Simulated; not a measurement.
**KCaCl3 (Pm-3m): convergence test of the k-point mesh**

Computed with an electronic-structure code, driven from Python. Level of theory: DFT r2SCAN+D4, plane waves, PAW.

## Step 1: Starting point

Symmetry: Pm-3m, No. 221, cubic system. Conventional cell: a = 5.394 Å, b = 5.394 Å, c = 5.394 Å, α = 90.00°, β = 90.00°, γ = 90.00°. Around K (site symmetry m-3m) lie 12 Cl at 3.81 Å. Ca (site symmetry m-3m) is surrounded by 6 Cl at 2.70 Å. Around Cl (site symmetry 4/mmm) lie 2 Ca at 2.70 Å and 4 K at 3.81 Å.

No structure file is read: the coordinates are typed or built in the script.

## Step 2: The script

Input file kcacl3.py:

```python
"""Convergence of KCaCl3 with the k-point mesh."""

import warnings

import dft as az
import matplotlib.pyplot as plt

warnings.simplefilter("ignore", az.DeckWarning)

kcacl3 = (
    az.Lattice.from_parameters(5.393523, 5.393523, 5.393523, alpha=90.0, beta=90.0, gamma=90.0)
    .atom("K", [0.0, 0.0, 0.0])
    .atom("Ca", [0.5, 0.5, 0.5])
    .atom("Cl", [0.0, 0.5, 0.5])
    .atom("Cl", [0.5, 0.0, 0.5])
    .atom("Cl", [0.5, 0.5, 0.0])
)

calc = (
    kcacl3.calculation()
    .functional("r2SCAN", dispersion="D4")
    .pseudopotentials("paw")
    .basis(28 * az.Ry)
    .occupations("fixed")
    .mixing("anderson", preconditioner="resta")
    .scf(tolerance=1e-09, max_iterations=80)
)

rows = []
for value in [0.9, 0.7, 0.55, 0.45, 0.35]:
    summary = calc.kpoints(spacing=value).run(threads=1).report
    rows.append((value, summary["free_energy_ev"] / len(summary["lattice"]["sites"]), summary["n_iterations"], summary["n_kpoints"]))

print("spacing (1/A)   F/atom (eV)    iterations      k-points")
for row in rows:
    print(f"{str(row[0]):>12s}  {row[1]:12.5f}  {row[2]:12d}  {row[3]:12d}")

# differences from the last row
for row in rows[:-1]:
    shift = 1000 * (row[1] - rows[-1][1])
    print(f"{row[0]}: {shift:+.2f} meV/atom" + ("  (within 5 meV)" if abs(shift) < 5 else ""))
plt.figure(figsize=(4.5, 3))
plt.plot([str(row[0]) for row in rows], [1000 * (row[1] - rows[-1][1]) for row in rows], "o-")
plt.xlabel("spacing (1/A)")
plt.ylabel("F - F(last) (meV/atom)")
plt.tight_layout()
plt.savefig("kconv.png", dpi=100)
```

## Step 3: The input behind the calls

The package turns the script's settings into the engine's input (first run):

```yaml
crystal:
  lattice:
    a: 5.393523
    b: 5.393523
    c: 5.393523
    alpha: 90.0
    beta: 90.0
    gamma: 90.0
  atoms:
    - { symbol: K, position: [0.0, 0.0, 0.0] }
    - { symbol: Ca, position: [0.5, 0.5, 0.5] }
    - { symbol: Cl, position: [0.0, 0.5, 0.5] }
    - { symbol: Cl, position: [0.5, 0.0, 0.5] }
    - { symbol: Cl, position: [0.5, 0.5, 0.0] }
basis:
  ecutwfc: 380.959407443832
kpoints:
  mp_grid:
    kspacing: 0.9
hamiltonian:
  xc: r2scan
  dispersion: d4
  pseudopotentials:
    kind: paw
scf:
  max_iter: 80
  convergence:
    dr2_threshold: 1.0e-09
  mixing:
    algorithm: anderson
    preconditioner: resta
  occupations:
    method: fixed
```

## Step 4: The run

Launch:

```sh
> python kcacl3.py
```

Q: Estimate wall time and peak memory on 1 thread of Intel Xeon Platinum 8375C at 2.90GHz (Ice Lake), shared host.

About 18 s, with a peak of 0.61 GiB.
